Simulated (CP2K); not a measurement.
**PM6 run of BSiH2SClO (SMILES ClB1O[SiH2]S1)**

What is the energy difference between two shapes of BSiH2SClO at PM6? 

The calculation is run with CP2K 2026.2.

3 further runs of the same task are left out: 1 that didn't finish, 2 set aside as unsound or not needed.

## Step 1: Starting point

BSiH2SClO: 7 atoms, total charge 0, spin state singlet. As SMILES, `ClB1O[SiH2]S1`. The coordinates come from a GFN2-xTB relaxation.

Bond lengths: Cl1–B2 1.689 Å, B2–O3 1.372 Å, O3–Si4 1.661 Å, B2–S5 1.825 Å, Si4–S5 2.182 Å, Si4–H6 1.445 Å, Si4–H7 1.447 Å. Some angles: Cl1–B2–O3 123.3°, Cl1–B2–S5 130.8°, O3–B2–S5 105.9°, B2–O3–Si4 100.7°, O3–Si4–S5 82.5°, B2–S5–Si4 70.9°, O3–Si4–H6 108.8°, O3–Si4–H7 108.8°, S5–Si4–H6 112.8°, S5–Si4–H7 112.9°.

## Step 2: Energy and forces at PM6

Input file molecule.inp:

```
&GLOBAL
  PROJECT_NAME molecule
  RUN_TYPE ENERGY_FORCE
  PRINT_LEVEL MEDIUM
&END

&FORCE_EVAL
  METHOD Quickstep
  &DFT
    &QS
      METHOD PM6
      EPS_DEFAULT 1.0E-10
      &SE
        &COULOMB
          CUTOFF [angstrom] 50
          RC_RANGE [angstrom] 0
        &END
        &EXCHANGE
          CUTOFF [angstrom] 50
          RC_RANGE [angstrom] 0
        &END
      &END
    &END
    &POISSON
      PERIODIC NONE
      POISSON_SOLVER ANALYTIC
    &END
    &SCF
      SCF_GUESS ATOMIC
      EPS_SCF 1.0E-07
      MAX_SCF 80
      ADDED_MOS 8
      &DIAGONALIZATION
        ALGORITHM STANDARD
      &END
      &MIXING
        METHOD DIRECT_P_MIXING
        ALPHA 0.4
      &END
    &END
    &PRINT
      &MOMENTS
        PERIODIC F
        REFERENCE COM
        MAX_MOMENT 1
      &END
      &MO ON
        ENERGIES T
        OCCUPATION_NUMBERS T
        NDIGITS 6
        &EACH
          QS_SCF 0
        &END
        ADD_LAST NUMERIC
      &END
      &HIRSHFELD OFF
      &END
    &END
  &END
  &SUBSYS
    &CELL
      ABC 16 15.3 14.7
      PERIODIC NONE
    &END
    &COORD
      Cl    -1.899820    -1.991180    -0.902130
      B     -0.862740    -0.730010    -0.471520
      O      0.152410    -0.867640     0.440770
      Si     0.787050     0.667640     0.429810
      S     -0.795390     1.004050    -1.034880
      H      0.514030     1.293020     1.703950
      H      2.104450     0.624110    -0.166000
    &END
    &TOPOLOGY
      &CENTER_COORDINATES
      &END
    &END
  &END
  &PRINT
    &FORCES ON
    &END
  &END
&END
```

Command:

```bash
OMP_NUM_THREADS=1 cp2k.psmp -i molecule.inp -o molecule.out
```

The program printed:

```text
CP2K| version string:                                       CP2K version 2026.2
[...]
 GLOBAL| Method name                                                        CP2K
[...]
 GLOBAL| Run type                                                   ENERGY_FORCE
[...]
                             - Atoms:                                          7
[...]
                             - Spherical basis functions:                     37
[...]
 Number of electrons:                                                         28
[...]
     1 P_Mix/Diag. 0.40E+00    0.0     0.72913031       -27.6377004127 -2.76E+01
[...]
    27 DIIS/Diag.  0.43E-07    0.0     0.00000002       -32.3143927593 -2.13E-14
  *** SCF run converged in    27 steps ***
  Core-core repulsion energy [eV]:                           1570.94946334408723
  Core Hamiltonian energy [eV]:                             -1400.37955377768594
  Two-electron integral energy [eV]:                        -2099.77851006152014
  Electronic energy [eV]:                                   -2450.26880880844601
  Total energy [eV]:                                         -879.31934546435866
  Atomic reference energy [eV]:                               874.06116118073840
  Heat of formation [kcal/mol]:                              -121.25661978850485
[...]
 SE_DIPOLE| Moment [Debye]         -1.83234696      -0.91541375      -1.22731450
 SE_DIPOLE| Derivative [a.u.]       0.00000000       0.00000000       0.00000000
 ENERGY| Total FORCE_EVAL ( QS ) energy [hartree]            -32.314392759282477
 FORCES| Atomic forces [hartree/bohr]
 FORCES|   Atom     x               y               z               |f|
 FORCES|      1 -1.44077511E-02 -1.77537272E-02 -5.89122961E-03   2.36111141E-02
 FORCES|      2 -1.71193769E-02 -1.26438926E-03 -1.40855431E-02   2.22052757E-02
 FORCES|      3  4.68161453E-03 -3.38180715E-02  1.60493360E-02   3.77248017E-02
 FORCES|      4  1.33341875E-02  3.47338267E-02 -1.47492120E-03   3.72345897E-02
 FORCES|      5  1.70719616E-03  1.02212737E-02 -2.23484786E-03   1.06011084E-02
 FORCES|      6  6.52225542E-03  3.76505722E-03  3.23488940E-03   8.19633949E-03
 FORCES|      7  5.28187439E-03  4.11603027E-03  4.40231634E-03   8.01375638E-03
 FORCES| Sum     1.38777878E-16  9.29811783E-16  3.12250226E-16
 FORCES| Total atomic force                                       9.90610647E-16
[...]
```

Wall time 0.28 s (1 thread of Arm Neoverse V1, shared host).

## Step 3: The distorted shape

Input file calc.inp:

```
&GLOBAL
  PROJECT_NAME calc
  RUN_TYPE ENERGY_FORCE
  PRINT_LEVEL MEDIUM
&END GLOBAL

&FORCE_EVAL
  METHOD QUICKSTEP
  &DFT
    &QS
      METHOD PM6
      EPS_DEFAULT 1.0E-10
      &SE
        &COULOMB
          CUTOFF [angstrom] 50
          RC_RANGE [angstrom] 0
        &END COULOMB
        &EXCHANGE
          CUTOFF [angstrom] 50
          RC_RANGE [angstrom] 0
        &END EXCHANGE
      &END SE
    &END QS
    &POISSON
      PERIODIC NONE
      POISSON_SOLVER ANALYTIC
    &END POISSON
    &SCF
      SCF_GUESS ATOMIC
      EPS_SCF 1.0E-07
      MAX_SCF 80
      ADDED_MOS 8
      &DIAGONALIZATION
        ALGORITHM STANDARD
      &END DIAGONALIZATION
      &MIXING
        METHOD DIRECT_P_MIXING
        ALPHA 0.4
      &END MIXING
    &END SCF
    &PRINT
      &MOMENTS
        PERIODIC F
        REFERENCE COM
        MAX_MOMENT 1
      &END MOMENTS
      &MO ON
        ENERGIES T
        OCCUPATION_NUMBERS T
        NDIGITS 6
        &EACH
          QS_SCF 0
        &END EACH
        ADD_LAST NUMERIC
      &END MO
      &HIRSHFELD OFF
      &END HIRSHFELD
    &END PRINT
  &END DFT
  &SUBSYS
    &CELL
      ABC 16 15.3 14.7
      PERIODIC NONE
    &END CELL
    &COORD
      Cl    -1.864859    -1.984184    -0.907027
      B     -0.831742    -0.717610    -0.479091
      O      0.136609    -0.843152     0.449147
      Si     0.783749     0.663949     0.430037
      S     -0.794735     0.989732    -1.039032
      H      0.522856     1.277585     1.706527
      H      2.114238     0.637193    -0.210442
    &END COORD
    &TOPOLOGY
      &CENTER_COORDINATES
      &END CENTER_COORDINATES
    &END TOPOLOGY
  &END SUBSYS
  &PRINT
    &FORCES ON
    &END FORCES
  &END PRINT
&END FORCE_EVAL
```

Command:

```bash
OMP_NUM_THREADS=1 cp2k.psmp calc.inp > calc.out
```

The program printed:

```text
CP2K| version string:                                       CP2K version 2026.2
[...]
 GLOBAL| Method name                                                        CP2K
[...]
 GLOBAL| Run type                                                   ENERGY_FORCE
[...]
                             - Atoms:                                          7
[...]
                             - Spherical basis functions:                     37
[...]
 Number of electrons:                                                         28
[...]
     1 P_Mix/Diag. 0.40E+00    0.0     0.73235368       -27.5943293689 -2.76E+01
[...]
    27 DIIS/Diag.  0.55E-07    0.0     0.00000004       -32.3086432836 -1.14E-13
  *** SCF run converged in    27 steps ***
  Core-core repulsion energy [eV]:                           1580.23586851500500
  Core Hamiltonian energy [eV]:                             -1400.46772860728288
  Two-electron integral energy [eV]:                        -2117.86206836240444
  Electronic energy [eV]:                                   -2459.39876278848533
  Total energy [eV]:                                         -879.16289427348011
  Atomic reference energy [eV]:                               874.06116118073840
  Heat of formation [kcal/mol]:                              -117.64876933204415
[...]
 SE_DIPOLE| Moment [Debye]         -1.97213734      -0.96300480      -1.25028634
 SE_DIPOLE| Derivative [a.u.]       0.00000000       0.00000000       0.00000000
 ENERGY| Total FORCE_EVAL ( QS ) energy [hartree]            -32.308643283559199
 FORCES| Atomic forces [hartree/bohr]
 FORCES|   Atom     x               y               z               |f|
 FORCES|      1 -1.57566631E-02 -1.99055518E-02 -7.36196009E-03   2.64329696E-02
 FORCES|      2 -3.70246481E-02 -1.08967511E-02 -2.59769392E-02   4.65227377E-02
 FORCES|      3  1.82029927E-02 -4.81304585E-02  3.19993758E-02   6.05957921E-02
 FORCES|      4  2.99432638E-02  4.87460599E-02 -4.48073926E-03   5.73833986E-02
 FORCES|      5  1.22499904E-03  2.20424226E-02 -7.59687998E-03   2.33469827E-02
 FORCES|      6  6.48022361E-03  4.78425087E-03  4.45204690E-03   9.20342740E-03
 FORCES|      7 -3.07016794E-03  3.36002792E-03  8.96509580E-03   1.00542857E-02
 FORCES| Sum    -1.66533454E-16  7.49400542E-16  4.16333634E-16
 FORCES| Total atomic force                                       8.73308799E-16
[...]
```

It took 0.28 s on 1 thread of Arm Neoverse V1, shared host.

## Step 4: Outcome

At PM6:

```
                                                  quantity            value
                                 first shape: total energy     -32.31439 Eh
                                first shape: dipole moment           2.39 D
                                  first shape: HOMO energy         -9.57 eV
                                  first shape: LUMO energy         -0.96 eV
                                first shape: HOMO–LUMO gap          8.61 eV
    first shape: heat of formation at this unrelaxed shape  -121.3 kcal/mol
                     first shape: largest force on an atom       1.940 eV/Å
                             distorted shape: total energy     -32.30864 Eh
                            distorted shape: dipole moment           2.53 D
                              distorted shape: HOMO energy         -9.59 eV
                              distorted shape: LUMO energy         -0.94 eV
                            distorted shape: HOMO–LUMO gap          8.65 eV
distorted shape: heat of formation at this unrelaxed shape  -117.6 kcal/mol
                 distorted shape: largest force on an atom       3.116 eV/Å
                    energy change with the atoms displaced         0.156 eV
```

**Reading.** With the atoms displaced the energy rises by 0.16 eV (15.1 kJ/mol). The first shape isn't relaxed at this level, so the change isn't measured from a minimum. The largest force (first shape) is 1.94 eV/Å: the shape isn't a stationary point for this species at this level.
